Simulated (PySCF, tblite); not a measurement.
# C₁₀H₂₀O₈, a solvent cluster: infrared bands, NMR shifts and interaction energy, part 2 of 4

tblite 0.8.0 and PySCF 2.14.0. Atoms count from 0, parts from 1.

### 4 NMR shieldings: PBE0/pcSseg-1

Job settings and geometry (Å):

```
{"job": {"kind": "nmr", "xc": "PBE0", "basis": "pcSseg-1"}, "charge": 0, "multiplicity": 1, "parts": [{"atoms": "0-2", "charge": 0, "multiplicity": 1}, {"atoms": "3-5", "charge": 0, "multiplicity": 1}, {"atoms": "6-21", "charge": 0, "multiplicity": 1}, {"atoms": "22-37", "charge": 0, "multiplicity": 1}]}
O     -0.957564    -0.640262    -1.104701
C     -0.321025     0.049069    -1.755269
O      0.361796     0.700454    -2.398030
O     -0.692520     2.903547    -0.360232
C     -0.802390     3.487685    -1.333786
O     -0.888584     4.105464    -2.290368
C     -5.490163     3.569036    -4.733708
O     -4.605708     2.554136    -4.312371
C     -3.238462     2.934803    -4.293020
C     -2.400582     1.733330    -3.844173
O     -2.410541     1.556883    -2.441906
C     -3.625878     1.061138    -1.907190
H     -5.435016     4.445837    -4.073585
H     -6.498239     3.151877    -4.693593
H     -5.271328     3.886722    -5.762853
H     -2.916287     3.243992    -5.300608
H     -3.083164     3.777051    -3.602601
H     -1.354592     1.908815    -4.120370
H     -2.757723     0.824229    -4.350014
H     -3.416991     0.754961    -0.879582
H     -4.406776     1.830412    -1.905317
H     -3.981116     0.195567    -2.479678
C     -2.662137    -2.570180    -3.254411
O     -3.103442    -1.698923    -4.274186
C     -3.192663    -2.297393    -5.557402
C     -3.723569    -1.256050    -6.551587
O     -5.128372    -1.173914    -6.553264
C     -5.699517    -0.566849    -5.408164
H     -3.327523    -3.439286    -3.158316
H     -2.673690    -2.004764    -2.321827
H     -1.640340    -2.925587    -3.448663
H     -2.197549    -2.641709    -5.883936
H     -3.870741    -3.164098    -5.533078
H     -3.433425    -1.554997    -7.565677
H     -3.270335    -0.277460    -6.326467
H     -6.764931    -0.442915    -5.616302
H     -5.576985    -1.191793    -4.514927
H     -5.250404     0.415858    -5.218290
```

Level: GIAO PBE0/pcSseg-1 NMR shielding, non-relativistic, gas phase.

The program printed:

```text
coarse grid: 31952 points
cycle   1  E = -993.0983843200  dE =  2.550e+00  |g| = 1.486e+00  |ddm| = 5.194e+00
cycle   2  E = -992.5601962881  dE =  5.382e-01  |g| = 2.327e+00  |ddm| = 2.278e+00
cycle   3  E = -993.4888125086  dE = -9.286e-01  |g| = 9.641e-02  |ddm| = 1.443e+00
cycle   4  E = -993.4899058571  dE = -1.093e-03  |g| = 6.591e-02  |ddm| = 1.001e-01
cycle   5  E = -993.4905771923  dE = -6.713e-04  |g| = 3.055e-02  |ddm| = 4.956e-02
cycle   6  E = -993.4907323405  dE = -1.551e-04  |g| = 8.686e-03  |ddm| = 1.803e-02
cycle   7  E = -993.4907460884  dE = -1.375e-05  |g| = 2.218e-03  |ddm| = 6.243e-03
cycle   8  E = -993.4907468750  dE = -7.866e-07  |g| = 5.713e-04  |ddm| = 1.630e-03
final grid: 309184 points
cycle   9  E = -993.6863785385  dE = -7.444e-05  |g| = 2.545e-02  |ddm| = 4.937e-02
cycle  10  E = -993.6862524033  dE =  1.261e-04  |g| = 3.749e-02  |ddm| = 3.097e-02
cycle  11  E = -993.6864929883  dE = -2.406e-04  |g| = 2.596e-03  |ddm| = 1.883e-02
cycle  12  E = -993.6864944629  dE = -1.475e-06  |g| = 5.078e-04  |ddm| = 2.211e-03
cycle  13  E = -993.6864944789  dE = -1.595e-08  |g| = 4.212e-04  |ddm| = 4.581e-04
cycle  14  E = -993.6864945108  dE = -3.192e-08  |g| = 5.971e-05  |ddm| = 2.325e-04
cycle  15  E = -993.6864945114  dE = -5.994e-10  |g| = 2.330e-05  |ddm| = 5.082e-05
converged SCF energy = -993.6864945114

GIAO shielding tensors (ppm)
atom      isotropic    diamagn.    paramagn.     s11        s22        s33       span
  0 O      215.865     409.318    -193.452    123.529    126.638    397.430    273.901
  1 C       56.031     272.897    -216.866    -59.403    -55.524    283.019    342.423
  2 O      217.070     410.031    -192.961    125.229    128.472    397.510    272.281
  3 O      216.341     405.465    -189.124    118.257    128.222    402.544    284.286
  4 C       56.433     267.028    -210.596    -60.249    -54.729    284.276    344.525
  5 O      218.391     405.264    -186.873    120.116    132.869    402.188    282.072
  6 C      125.834     229.509    -103.675     95.700     97.857    183.946     88.246
  7 O      304.371     403.253     -98.883    268.613    310.093    334.406     65.793
  8 C      105.807     252.974    -147.167     76.634     93.497    147.289     70.655
  9 C      112.087     243.280    -131.192     88.825     98.795    148.642     59.817
 10 O      300.024     415.169    -115.145    255.530    297.533    347.009     91.480
 11 C      124.704     251.630    -126.926     95.528    101.054    177.531     82.003
 12 H       28.222      22.861       5.360     23.912     25.948     34.806     10.894
 13 H       27.771      21.662       6.109     23.434     25.617     34.263     10.828
 14 H       28.353      18.171      10.182     24.187     26.053     34.819     10.632
 15 H       28.069      29.690      -1.621     24.585     27.917     31.706      7.121
 16 H       27.620      35.386      -7.765     22.638     27.366     32.857     10.219
 17 H       27.612      37.641     -10.029     24.138     28.400     30.297      6.159
 18 H       26.873      36.633      -9.759     21.067     26.547     33.006     11.939
 19 H       27.842      38.281     -10.438     24.429     26.137     32.961      8.533
 20 H       27.675      34.362      -6.688     23.851     26.822     32.350      8.498
 21 H       28.021      37.870      -9.850     25.233     26.183     32.645      7.412
 22 C      125.072     255.075    -130.003     95.431     98.731    181.054     85.623
 23 O      300.036     407.677    -107.641    263.813    303.305    332.990     69.176
 24 C      104.069     236.959    -132.889     74.564     92.405    145.239     70.675
 25 C      110.770     254.899    -144.129     89.548     95.910    146.852     57.304
 26 O      301.064     372.254     -71.190    245.143    305.962    352.086    106.944
 27 C      124.320     251.633    -127.313     94.021    101.516    177.423     83.402
 28 H       28.305      34.105      -5.800     24.395     26.082     34.436     10.041
 29 H       27.249      39.770     -12.520     22.329     27.034     32.385     10.056
 30 H       28.382      38.180      -9.798     24.330     26.782     34.036      9.706
 31 H       28.005      30.455      -2.449     23.998     27.240     32.778      8.779
 32 H       27.928      25.362       2.567     24.340     26.960     32.484      8.144
 33 H       27.710      23.625       4.085     23.066     27.301     32.763      9.697
 34 H       27.898      32.135      -4.237     25.628     27.345     30.722      5.094
 35 H       28.065      23.491       4.574     24.048     26.841     33.307      9.259
 36 H       27.807      34.383      -6.576     24.959     27.505     30.959      6.000
 37 H       27.486      31.272      -3.786     22.027     24.843     35.589     13.562

== part 1 alone, relaxed ==
coarse grid: 3264 points
cycle   1  E = -188.2145253950  dE =  7.038e-01  |g| = 8.191e-01  |ddm| = 1.702e+00
cycle   2  E = -188.0298267348  dE =  1.847e-01  |g| = 1.341e+00  |ddm| = 8.767e-01
cycle   3  E = -188.3317360789  dE = -3.019e-01  |g| = 2.431e-02  |ddm| = 5.503e-01
cycle   4  E = -188.3318265343  dE = -9.046e-05  |g| = 9.732e-03  |ddm| = 2.070e-02
cycle   5  E = -188.3318449894  dE = -1.846e-05  |g| = 1.505e-03  |ddm| = 6.194e-03
cycle   6  E = -188.3318453196  dE = -3.303e-07  |g| = 1.628e-04  |ddm| = 6.431e-04
final grid: 33624 points
cycle   7  E = -188.3714201353  dE =  2.803e-06  |g| = 1.080e-02  |ddm| = 1.134e-02
cycle   8  E = -188.3713914647  dE =  2.867e-05  |g| = 1.705e-02  |ddm| = 1.085e-02
cycle   9  E = -188.3714388528  dE = -4.739e-05  |g| = 3.940e-04  |ddm| = 6.795e-03
cycle  10  E = -188.3714388831  dE = -3.032e-08  |g| = 6.801e-05  |ddm| = 2.518e-04
cycle  11  E = -188.3714388828  dE =  2.692e-10  |g| = 7.876e-05  |ddm| = 6.493e-05
cycle  12  E = -188.3714388840  dE = -1.127e-09  |g| = 2.494e-06  |ddm| = 3.687e-05
cycle  13  E = -188.3714388840  dE =  8.527e-13  |g| = 3.486e-07  |ddm| = 1.385e-06
converged SCF energy = -188.3714388840

GIAO shielding tensors (ppm)
atom      isotropic    diamagn.    paramagn.     s11        s22        s33       span
  0 O      224.696     398.223    -173.527    129.564    129.565    414.958    285.394
  1 C       57.440     260.982    -203.543    -57.373    -57.373    287.065    344.439
  2 O      224.697     398.223    -173.526    129.566    129.567    414.958    285.392

== part 3 alone, relaxed ==
coarse grid: 12720 points
cycle   1  E = -308.3135341304  dE =  5.500e-01  |g| = 7.010e-01  |ddm| = 3.222e+00
cycle   2  E = -308.2067538464  dE =  1.068e-01  |g| = 1.048e+00  |ddm| = 1.418e+00
cycle   3  E = -308.4038836767  dE = -1.971e-01  |g| = 6.748e-02  |ddm| = 9.154e-01
cycle   4  E = -308.4046274437  dE = -7.438e-04  |g| = 2.327e-02  |ddm| = 4.932e-02
cycle   5  E = -308.4047510164  dE = -1.236e-04  |g| = 6.597e-03  |ddm| = 2.160e-02
cycle   6  E = -308.4047598512  dE = -8.835e-06  |g| = 1.449e-03  |ddm| = 5.630e-03
final grid: 120968 points
cycle   7  E = -308.4630859210  dE = -2.672e-05  |g| = 1.375e-02  |ddm| = 2.219e-02
cycle   8  E = -308.4630526668  dE =  3.325e-05  |g| = 1.965e-02  |ddm| = 1.767e-02
cycle   9  E = -308.4631206496  dE = -6.798e-05  |g| = 1.529e-03  |ddm| = 1.089e-02
cycle  10  E = -308.4631211751  dE = -5.255e-07  |g| = 8.954e-05  |ddm| = 1.391e-03
cycle  11  E = -308.4631211767  dE = -1.627e-09  |g| = 3.389e-05  |ddm| = 1.114e-04
cycle  12  E = -308.4631211769  dE = -1.755e-10  |g| = 1.868e-05  |ddm| = 3.791e-05
converged SCF energy = -308.4631211769

GIAO shielding tensors (ppm)
atom      isotropic    diamagn.    paramagn.     s11        s22        s33       span
  0 C      125.498     243.150    -117.651     96.088     97.063    183.344     87.257
  1 O      302.947     399.447     -96.501    268.804    306.299    333.737     64.932
  2 C      105.200     247.914    -142.713     77.782     92.696    145.123     67.341
  3 C      109.849     245.280    -135.431     87.985     95.366    146.197     58.212
  4 O      301.409     393.005     -91.596    245.375    307.961    350.892    105.518
  5 C      124.072     246.338    -122.266     93.947    100.815    177.453     83.506
  6 H       28.292      29.203      -0.911     24.419     26.235     34.222      9.804
  7 H       27.751      28.716      -0.966     23.874     25.332     34.046     10.172
  8 H       28.424      28.461      -0.037     24.712     26.110     34.450      9.738
  9 H       28.162      31.081      -2.919     24.429     27.674     32.384      7.955
 10 H       28.010      31.660      -3.650     25.119     27.334     31.578      6.459
 11 H       27.713      29.028      -1.315     22.961     27.499     32.678      9.717
 12 H       28.060      30.620      -2.560     23.824     28.352     32.003      8.180
 13 H       27.984      28.610      -0.627     24.130     25.873     33.947      9.817
 14 H       27.782      31.724      -3.942     23.114     28.004     32.227      9.112
 15 H       28.556      30.203      -1.647     25.221     26.678     33.769      8.548
```

Run time: 3.2 min. Hardware: 1 thread of Intel Xeon 6975P-C, shared host; peak memory 3.1 GiB.

No reference compound was run at this level, so shieldings alone are listed.

```
atoms                          environment  σ (ppm)
   C1                 carbon bonded to 2 O     56.0
   C4                 carbon bonded to 2 O     56.4
  C24           carbon bonded to C, O, 2 H    104.1
   C8           carbon bonded to C, O, 2 H    105.8
  C25           carbon bonded to C, O, 2 H    110.8
   C9           carbon bonded to C, O, 2 H    112.1
  C27              carbon bonded to O, 3 H    124.3
  C11              carbon bonded to O, 3 H    124.7
  C22              carbon bonded to O, 3 H    125.1
   C6              carbon bonded to O, 3 H    125.8
  H18  hydrogen on a carbon bonded to C, O    26.87
  H29     hydrogen on a carbon bonded to O    27.25
  H37     hydrogen on a carbon bonded to O    27.49
  H17  hydrogen on a carbon bonded to C, O    27.61
  H16  hydrogen on a carbon bonded to C, O    27.62
  H20     hydrogen on a carbon bonded to O    27.67
  H33  hydrogen on a carbon bonded to C, O    27.71
  H13     hydrogen on a carbon bonded to O    27.77
  H36     hydrogen on a carbon bonded to O    27.81
  H19     hydrogen on a carbon bonded to O    27.84
  H34  hydrogen on a carbon bonded to C, O    27.90
  H32  hydrogen on a carbon bonded to C, O    27.93
  H31  hydrogen on a carbon bonded to C, O    28.01
  H21     hydrogen on a carbon bonded to O    28.02
  H35     hydrogen on a carbon bonded to O    28.07
  H15  hydrogen on a carbon bonded to C, O    28.07
  H12     hydrogen on a carbon bonded to O    28.22
  H28     hydrogen on a carbon bonded to O    28.30
  H14     hydrogen on a carbon bonded to O    28.35
  H30     hydrogen on a carbon bonded to O    28.38
   O0                   oxygen bonded to C    215.9
   O3                   oxygen bonded to C    216.3
   O2                   oxygen bonded to C    217.1
   O5                   oxygen bonded to C    218.4
  O10                 oxygen bonded to 2 C    300.0
  O23                 oxygen bonded to 2 C    300.0
  O26                 oxygen bonded to 2 C    301.1
   O7                 oxygen bonded to 2 C    304.4
```

Charges from the same density, by scheme (e):

```csv
atoms,Mulliken,IAO,Hirshfeld,ESP fit
O0,-0.35,-0.36,-0.15,-0.40
C1,0.70,0.71,0.33,0.77
O2,-0.35,-0.36,-0.16,-0.41
O3,-0.34,-0.36,-0.17,-0.42
C4,0.69,0.71,0.32,0.82
O5,-0.35,-0.36,-0.16,-0.43
C6,-0.02,-0.20,-0.04,-0.30
O7,-0.55,-0.40,-0.12,-0.20
C8,0.03,-0.07,0.00,0.22
C9,0.00,-0.06,-0.01,0.12
O10,-0.59,-0.41,-0.13,-0.22
C11,-0.04,-0.20,-0.05,-0.27
C22,-0.05,-0.20,-0.04,-0.38
O23,-0.54,-0.40,-0.12,-0.07
C24,0.02,-0.07,0.00,-0.02
C25,0.05,-0.05,0.00,0.00
O26,-0.53,-0.40,-0.16,-0.35
C27,-0.06,-0.21,-0.05,-0.15
```

Mayer bond orders: O0–C1 2.04, C1–O2 2.04, O3–C4 2.06, C4–O5 2.04, C6–O7 0.92, O7–C8 0.90, C8–C9 1.04, C9–O10 0.91, O10–C11 0.90, C22–O23 0.92, O23–C24 0.91, C24–C25 1.02, C25–O26 0.96, O26–C27 0.91.

Against the parts alone, each relaxed by itself:

```
atom  σ alone (ppm)  σ in the cluster  shift on binding (ppm)
  O0         224.70            215.87                   +8.83
  O3         224.70            216.34                   +8.35
  O2         224.70            217.07                   +7.63
  O5         224.70            218.39                   +6.31
 O23         302.95            300.04                   +2.91
 H18          28.06             26.87                   +1.19
 H37          28.56             27.49                   +1.07
 H21          28.56             28.02                   +0.54
 H29          27.75             27.25                   +0.50
```

(Part 2 of 4 ends here.)
